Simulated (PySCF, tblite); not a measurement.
# C₈H₉NS: Lewis adducts, NMR shifts, part 2 of 4

tblite 0.8.0 and PySCF 2.14.0. Atoms count from 0. Earlier steps stand in the parts before.

## (6) Relaxing the molecule with GFN2-xTB

This step treats C₈H₁₀NS−, `C[C@H]([S-])Nc1ccccc1`.

What the job is given:

```
{"job": {"kind": "relax", "xc": "GFN2-xTB", "basis": "xTB"}, "charge": -1, "multiplicity": 1}
C      2.192400     0.975200    -1.061200
C      2.386600    -0.251000    -0.266400
S      3.926600    -0.919300    -0.046100
N      1.320700    -0.846100     0.297600
C     -0.036300    -0.483000     0.334100
C     -0.446800     0.829800     0.594600
C     -1.790200     1.161500     0.604100
C     -2.744200     0.187000     0.381000
C     -2.346800    -1.141500     0.123400
C     -1.013000    -1.465400     0.097300
H      2.224500     1.869400    -0.419400
H      1.188700     0.977300    -1.557800
H      2.968800     1.066200    -1.779300
H      1.553600    -1.750500     0.752000
H      0.301300     1.609500     0.837700
H     -2.100300     2.184300     0.854000
H     -3.815400     0.442300     0.396900
H     -3.106100    -1.922000    -0.062500
H     -0.690500    -2.480600    -0.116000
H      2.714300     0.093300     0.764700
```

What it wrote:

```text
step      E/eV     max force
  0    -775.18907    7.133
  1    -776.24015    3.796
  2    -776.87191    3.187
  3    -777.26157    2.196
  4    -777.51059    1.843
  5    -777.67520    1.678
  6    -777.82283    0.884
  7    -777.88983    0.921
  8    -777.95155    0.826
  9    -778.01241    0.643
 10    -778.06230    0.565
 11    -778.09410    0.513
 12    -778.11599    0.439
 13    -778.13775    0.375
 14    -778.15836    0.402
 15    -778.17755    0.332
 16    -778.19258    0.284
 17    -778.20482    0.269
 18    -778.21589    0.282
 19    -778.22217    0.745
 20    -778.23028    0.277
 21    -778.23512    0.165
 22    -778.23852    0.132
 23    -778.24163    0.154
 24    -778.24488    0.137
 25    -778.24777    0.123
 26    -778.24996    0.116
 27    -778.25166    0.098
 28    -778.25292    0.074
 29    -778.25399    0.074
 30    -778.25507    0.089
 31    -778.25619    0.105
 32    -778.25721    0.087
 33    -778.25799    0.060
 34    -778.25854    0.053
 35    -778.25899    0.049
 36    -778.25944    0.056
 37    -778.25996    0.053
 38    -778.26061    0.077
 39    -778.26150    0.096
 40    -778.26270    0.116
 41    -778.26407    0.104
 42    -778.26532    0.098
 43    -778.26634    0.077
 44    -778.26734    0.076
 45    -778.26845    0.101
 46    -778.26960    0.084
 47    -778.27072    0.075
 48    -778.27181    0.074
 49    -778.27294    0.087
 50    -778.27415    0.096
 51    -778.27531    0.077
 52    -778.27633    0.067
 53    -778.27720    0.055
 54    -778.27797    0.063
 55    -778.27854    0.064
 56    -778.27912    0.058
 57    -778.27968    0.054
 58    -778.28045    0.055
 59    -778.28131    0.072
 60    -778.28238    0.081
 61    -778.28345    0.081
 62    -778.28472    0.079
 63    -778.28604    0.085
 64    -778.28726    0.071
 65    -778.28818    0.073
 66    -778.28890    0.060
 67    -778.28934    0.095
 68    -778.29026    0.075
 69    -778.29104    0.075
 70    -778.29227    0.063
 71    -778.29296    0.073
 72    -778.29460    0.103
 73    -778.29623    0.096
 74    -778.29774    0.099
 75    -778.29854    0.091
 76    -778.29980    0.088
 77    -778.30146    0.105
 78    -778.30615    0.165
 79    -778.30918    0.140
 80    -778.31390    0.322
 81    -778.31919    0.185
 82    -778.32549    0.252
 83    -778.33049    0.297
 84    -778.33436    0.151
 85    -778.33944    0.156
 86    -778.34578    0.195
 87    -778.34807    0.118
 88    -778.35050    0.156
 89    -778.35294    0.126
 90    -778.35581    0.087
 91    -778.35905    0.110
 92    -778.36092    0.130
 93    -778.36292    0.144
 94    -778.36473    0.105
 95    -778.36677    0.121
 96    -778.36940    0.106
 97    -778.37142    0.150
 98    -778.37302    0.096
 99    -778.37412    0.074
100    -778.37533    0.073
101    -778.37637    0.072
102    -778.37726    0.059
103    -778.37782    0.062
104    -778.37855    0.064
105    -778.37951    0.080
106    -778.38066    0.080
107    -778.38156    0.087
108    -778.38213    0.087
109    -778.38278    0.069
110    -778.38346    0.071
111    -778.38413    0.056
112    -778.38446    0.041
113    -778.38479    0.047
114    -778.38503    0.027
115    -778.38521    0.034
116    -778.38531    0.022
117    -778.38537    0.017
118    -778.38541    0.015
119    -778.38546    0.014
120    -778.38553    0.017
121    -778.38560    0.013
122    -778.38566    0.014
123    -778.38572    0.019
124    -778.38578    0.020
125    -778.38584    0.019
126    -778.38590    0.015
127    -778.38596    0.016
128    -778.38602    0.021
129    -778.38611    0.024
130    -778.38622    0.026
131    -778.38634    0.024
132    -778.38645    0.028
133    -778.38655    0.032
134    -778.38664    0.031
135    -778.38674    0.022
136    -778.38682    0.015
137    -778.38688    0.018
138    -778.38694    0.017
139    -778.38699    0.015
140    -778.38704    0.012
141    -778.38708    0.011
142    -778.38711    0.011
143    -778.38713    0.008
```

Relaxation path: (not every step is listed)

```
step  energy from step 0 (eV)  largest force (eV/Å)
   0                   0.0000                7.1325
   1                  -1.0511                3.7957
   2                  -1.6828                3.1866
   3                  -2.0725                2.1961
   4                  -2.3215                1.8431
   5                  -2.4861                1.6779
   6                  -2.6338                0.8843
   7                  -2.7008                0.9209
   8                  -2.7625                0.8264
  21                  -3.0461                0.1654
  34                  -3.0695                0.0530
  47                  -3.0816                0.0749
  60                  -3.0933                0.0814
  73                  -3.1072                0.0961
  86                  -3.1567                0.1948
  99                  -3.1850                0.0739
 112                  -3.1954                0.0410
 125                  -3.1968                0.0193
 138                  -3.1979                0.0166
 139                  -3.1979                0.0151
 140                  -3.1980                0.0117
 141                  -3.1980                0.0109
 142                  -3.1980                0.0106
 143                  -3.1981                0.0075
```

Close pairs (by a distance rule), those that changed most:

```
  bond  before (Å)  after (Å)  change (Å)
 C1–N3       1.345      1.460      +0.116
 C1–S2       1.693      1.794      +0.101
 C0–C1       1.474      1.531      +0.056
 N3–C4       1.405      1.350      -0.055
C1–H19       1.135      1.102      -0.033
C0–H11       1.120      1.089      -0.031
C5–H14       1.108      1.080      -0.028
C0–H12       1.061      1.088      +0.027
```

The next job starts from the end point, and lists it.

## (7) Infrared spectrum with GFN2-xTB

What the job is given:

```
{"job": {"kind": "ir", "xc": "GFN2-xTB", "basis": "xTB"}, "charge": -1, "multiplicity": 1}
C      2.665134     0.944893    -1.116998
C      2.319193     0.013134     0.046889
S      3.634766    -1.161794     0.376552
N      1.117203    -0.751919    -0.273612
C     -0.146463    -0.453032     0.096031
C     -0.537696     0.838288     0.494658
C     -1.847546     1.108383     0.826306
C     -2.821271     0.123011     0.766106
C     -2.453364    -1.155430     0.369044
C     -1.147671    -1.442416     0.044276
H      1.842588     1.629675    -1.335366
H      2.873481     0.346505    -2.002227
H      3.556580     1.517942    -0.869815
H      1.337115    -1.731513    -0.411821
H      0.199266     1.625773     0.543995
H     -2.120116     2.110991     1.134172
H     -3.847611     0.345581     1.025324
H     -3.201025    -1.938199     0.317557
H     -0.870574    -2.444770    -0.256803
H      2.135762     0.611137     0.954515
```

What it wrote:

```text
mode    cm-1     km/mol
  1      45.5      8.41
  2      74.9      5.51
  3     125.1      4.98
  4     188.4      0.86
  5     199.8      3.09
  6     232.7     12.04
  7     310.5      9.76
  8     377.8      2.41
  9     383.9      7.56
 10     449.9      5.81
 11     468.3      3.01
 12     522.6     40.88
 13     580.2     41.76
 14     589.4      5.26
 15     647.0      1.31
 16     716.6      4.80
 17     740.6     24.59
 18     829.3      2.00
 19     837.6      2.50
 20     848.6      0.24
 21     910.3      0.10
 22     911.5      0.07
 23     924.7      0.66
 24     977.3     17.13
 25    1026.4      2.98
 26    1055.8     30.37
 27    1080.9      3.85
 28    1091.3     46.44
 29    1123.2      3.90
 30    1181.6      0.47
 31    1192.4     22.63
 32    1218.2      4.86
 33    1256.9     18.72
 34    1294.1     23.22
 35    1313.5      7.51
 36    1357.4     18.15
 37    1383.3      8.07
 38    1386.2    161.06
 39    1458.2     30.27
 40    1489.4      0.80
 41    1500.9      2.38
 42    1511.7    161.14
 43    1552.9      7.80
 44    1616.5    413.37
 45    2802.5     66.87
 46    2949.9     82.93
 47    3017.6     39.70
 48    3023.1     45.96
 49    3026.7     38.86
 50    3029.7     70.47
 51    3048.1    152.74
 52    3057.9    149.61
 53    3086.6     43.90
 54    3366.2     24.76
ZPE 415.053  H(298)-E 443.616  G(298)-E 323.022 kJ/mol  S 404.48 J/(mol K)
```

The strongest bands and the atoms that carry them (share of the mass-weighted mode):

```
cm⁻¹  km/mol                               atoms
1386   161.1          N3 23 %, H13 13 %, C5 11 %
1512   161.1  C4 33 %, C8 15 %, N3 14 %, C6 10 %
1616   413.4  C9 20 %, C5 20 %, C8 19 %, C6 17 %
2802    66.9                            H19 93 %
2950    82.9                            H10 93 %
3030    70.5                            H15 80 %
3048   152.7                  H18 64 %, H16 22 %
3058   149.6        H16 52 %, H18 18 %, H17 14 %
```

## (8) Geometry optimisation at PBE0-D3(BJ)/ma-def2-SVP

This step treats C₈H₁₀NS−, `C[C@H]([S-])Nc1ccccc1`.

Settings changed since step 7:

```diff
@@ -1,2 +1,2 @@
-{"job": {"kind": "ir", "xc": "GFN2-xTB", "basis": "xTB"}, "charge": -1, "multiplicity": 1}
+{"job": {"xc": "PBE0", "basis": "ma-def2-SVP", "d3": "d3bj", "grid": 1, "kind": "geom"}, "charge": -1, "multiplicity": 1}
 C      2.665134     0.944893    -1.116998
```

What it wrote:

```text
step   0  E = -762.93807494  max force = 0.010706
step   1  E = -762.94068244  max force = 0.002991
step   2  E = -762.94077943  max force = 0.000346
step   3  E = -762.94080492  max force = 0.000485
step   4  E = -762.94081113  max force = 0.000170
optimisation converged
```

It took 2.4 min on 1 thread of Arm Neoverse V1, shared host; peak memory 1.1 GiB.

Relaxation path:

```
step  energy from step 0 (eV)  largest force component (eV/Å)
   0                   0.0000                          0.5505
   1                  -0.0710                          0.1538
   2                  -0.0736                          0.0178
   3                  -0.0743                          0.0249
   4                  -0.0745                          0.0087
```

Close pairs (by a distance rule), those that changed most:

```
  bond  before (Å)  after (Å)  change (Å)
 C1–S2       1.794      1.815      +0.020
C0–H10       1.092      1.107      +0.014
 C5–C6       1.378      1.392      +0.014
C0–H11       1.089      1.101      +0.012
 C7–C8       1.388      1.400      +0.012
C0–H12       1.088      1.100      +0.012
 C4–C9       1.409      1.420      +0.012
C9–H18       1.083      1.094      +0.011
```

The end geometry stands in the next job.

```
                         at the end point                value
  point group (found at 0.08 Å tolerance)                   C1
rotational constants (GHz, main isotopes)  2.981, 0.561, 0.503
```

## (9) Single point (C8H10NS−): wB97X-D3(BJ)/ma-def2-SVP

Geometry: PBE0-D3(BJ)/ma-def2-SVP.

What the job is given:

```
{"job": {"kind": "sp", "xc": "wB97X", "basis": "ma-def2-SVP", "d3": "d3bj", "grid": 2}, "charge": -1, "multiplicity": 1}
C      2.563212     0.961533    -1.101021
C      2.357656    -0.026676     0.045146
S      3.779229    -1.130270     0.277953
N      1.158809    -0.835433    -0.183445
C     -0.114943    -0.491476     0.116934
C     -0.486740     0.821426     0.502419
C     -1.811219     1.131411     0.796457
C     -2.823124     0.172014     0.721901
C     -2.468259    -1.128549     0.342786
C     -1.153764    -1.457383     0.047442
H      1.673291     1.596042    -1.274385
H      2.786287     0.404368    -2.023988
H      3.424382     1.609397    -0.879979
H      1.386617    -1.819612    -0.281430
H      0.277393     1.596225     0.568347
H     -2.056323     2.156591     1.091777
H     -3.859875     0.427283     0.953289
H     -3.236140    -1.906036     0.278115
H     -0.896620    -2.480110    -0.242915
H      2.194338     0.548631     0.978169
```

What it wrote:

```text
coarse grid: 17576 points
cycle   1  E = -763.5032735371  dE =  1.834e+00  |g| = 5.229e-01  |ddm| = 1.005e+01
cycle   2  E = -763.5706109073  dE = -6.734e-02  |g| = 3.699e-01  |ddm| = 6.229e+00
cycle   3  E = -763.6062373691  dE = -3.563e-02  |g| = 6.289e-02  |ddm| = 3.251e+00
cycle   4  E = -763.6071706593  dE = -9.333e-04  |g| = 3.935e-02  |ddm| = 3.398e-01
cycle   5  E = -763.6076075371  dE = -4.369e-04  |g| = 7.515e-03  |ddm| = 2.607e-01
cycle   6  E = -763.6076263137  dE = -1.878e-05  |g| = 2.875e-03  |ddm| = 8.489e-02
cycle   7  E = -763.6076304216  dE = -4.108e-06  |g| = 8.829e-04  |ddm| = 5.695e-02
final grid: 166128 points
cycle   8  E = -763.6844553386  dE = -2.626e-05  |g| = 2.784e-03  |ddm| = 1.209e-01
cycle   9  E = -763.6844566992  dE = -1.361e-06  |g| = 2.045e-03  |ddm| = 1.777e-02
cycle  10  E = -763.6844577766  dE = -1.077e-06  |g| = 2.651e-04  |ddm| = 1.015e-02
cycle  11  E = -763.6844578091  dE = -3.250e-08  |g| = 1.644e-04  |ddm| = 2.742e-03
cycle  12  E = -763.6844578183  dE = -9.160e-09  |g| = 3.904e-05  |ddm| = 1.470e-03
converged SCF energy = -763.6844578183
```

Wall time 22 s (1 thread of Arm Neoverse V1, shared host); peak memory 1.1 GiB.

## (10) Single point (C8H10NS−): wB97X-D3(BJ)/ma-def2-SVP in dichloromethane

Geometry: PBE0-D3(BJ)/ma-def2-SVP.

Settings changed since step 9:

```diff
@@ -1,2 +1,2 @@
-{"job": {"kind": "sp", "xc": "wB97X", "basis": "ma-def2-SVP", "d3": "d3bj", "grid": 2}, "charge": -1, "multiplicity": 1}
+{"job": {"kind": "sp", "xc": "wB97X", "basis": "ma-def2-SVP", "d3": "d3bj", "grid": 2, "solvent": "dichloromethane"}, "charge": -1, "multiplicity": 1}
 C      2.563212     0.961533    -1.101021
```

What it wrote:

```text
final grid: 166128 points
cycle   1  E = -763.7680193891  dE = -4.136e-03  |g| = 3.123e-02  |ddm| = 2.531e+00
cycle   2  E = -763.7685211067  dE = -5.017e-04  |g| = 1.571e-02  |ddm| = 6.371e-01
cycle   3  E = -763.7686270713  dE = -1.060e-04  |g| = 6.918e-03  |ddm| = 1.417e-01
cycle   4  E = -763.7686596256  dE = -3.255e-05  |g| = 2.925e-03  |ddm| = 1.278e-01
cycle   5  E = -763.7686646936  dE = -5.068e-06  |g| = 8.619e-04  |ddm| = 3.221e-02
cycle   6  E = -763.7686653068  dE = -6.132e-07  |g| = 2.815e-04  |ddm| = 1.223e-02
cycle   7  E = -763.7686653777  dE = -7.088e-08  |g| = 1.568e-04  |ddm| = 3.963e-03
cycle   8  E = -763.7686653926  dE = -1.492e-08  |g| = 3.783e-05  |ddm| = 1.366e-03
cycle   9  E = -763.7686653947  dE = -2.042e-09  |g| = 1.250e-05  |ddm| = 5.606e-04
converged SCF energy = -763.7686653947
```

It took 25 s on 1 thread of Arm Neoverse V1, shared host; peak memory 1.4 GiB.

## (11) Single point (C8H9NS): wB97X-D3(BJ)/ma-def2-SVP in dichloromethane

Geometry: PBE0-D3(BJ)/ma-def2-SVP.

What the job is given:

```
{"job": {"kind": "sp", "xc": "wB97X", "basis": "ma-def2-SVP", "d3": "d3bj", "grid": 2, "solvent": "dichloromethane"}, "charge": 0, "multiplicity": 1}
C      2.176168     0.981328    -1.055942
C      2.397322    -0.259697    -0.243339
S      3.909106    -0.911725    -0.049310
N      1.323236    -0.860767     0.318208
C     -0.033093    -0.479200     0.322802
C     -0.435847     0.831531     0.603428
C     -1.790668     1.155690     0.615079
C     -2.755617     0.178020     0.375954
C     -2.355847    -1.134645     0.124629
C     -1.003605    -1.462706     0.092019
H      2.231376     1.873386    -0.412502
H      1.197168     0.983997    -1.557653
H      2.979927     1.063845    -1.795903
H      1.546165    -1.748546     0.760924
H      0.308784     1.592608     0.837206
H     -2.093894     2.182371     0.832948
H     -3.816587     0.436078     0.393872
H     -3.102568    -1.910609    -0.058962
H     -0.688460    -2.486479    -0.124405
```

What it wrote:

```text
final grid: 160752 points
cycle   1  E = -763.0421327757  dE = -1.809e-03  |g| = 3.141e-02  |ddm| = 1.061e+00
cycle   2  E = -763.0424072365  dE = -2.745e-04  |g| = 2.477e-02  |ddm| = 2.618e-01
cycle   3  E = -763.0426032842  dE = -1.960e-04  |g| = 7.320e-03  |ddm| = 8.877e-02
cycle   4  E = -763.0426509751  dE = -4.769e-05  |g| = 2.784e-03  |ddm| = 6.454e-02
cycle   5  E = -763.0426598534  dE = -8.878e-06  |g| = 1.149e-03  |ddm| = 2.352e-02
cycle   6  E = -763.0426610477  dE = -1.194e-06  |g| = 4.837e-04  |ddm| = 8.813e-03
cycle   7  E = -763.0426612817  dE = -2.340e-07  |g| = 1.091e-04  |ddm| = 6.066e-03
cycle   8  E = -763.0426612903  dE = -8.591e-09  |g| = 3.281e-05  |ddm| = 1.098e-03
converged SCF energy = -763.0426612903
```

It took 21 s on 1 thread of Arm Neoverse V1, shared host; peak memory 1.4 GiB.

[end of part 2 of 4]
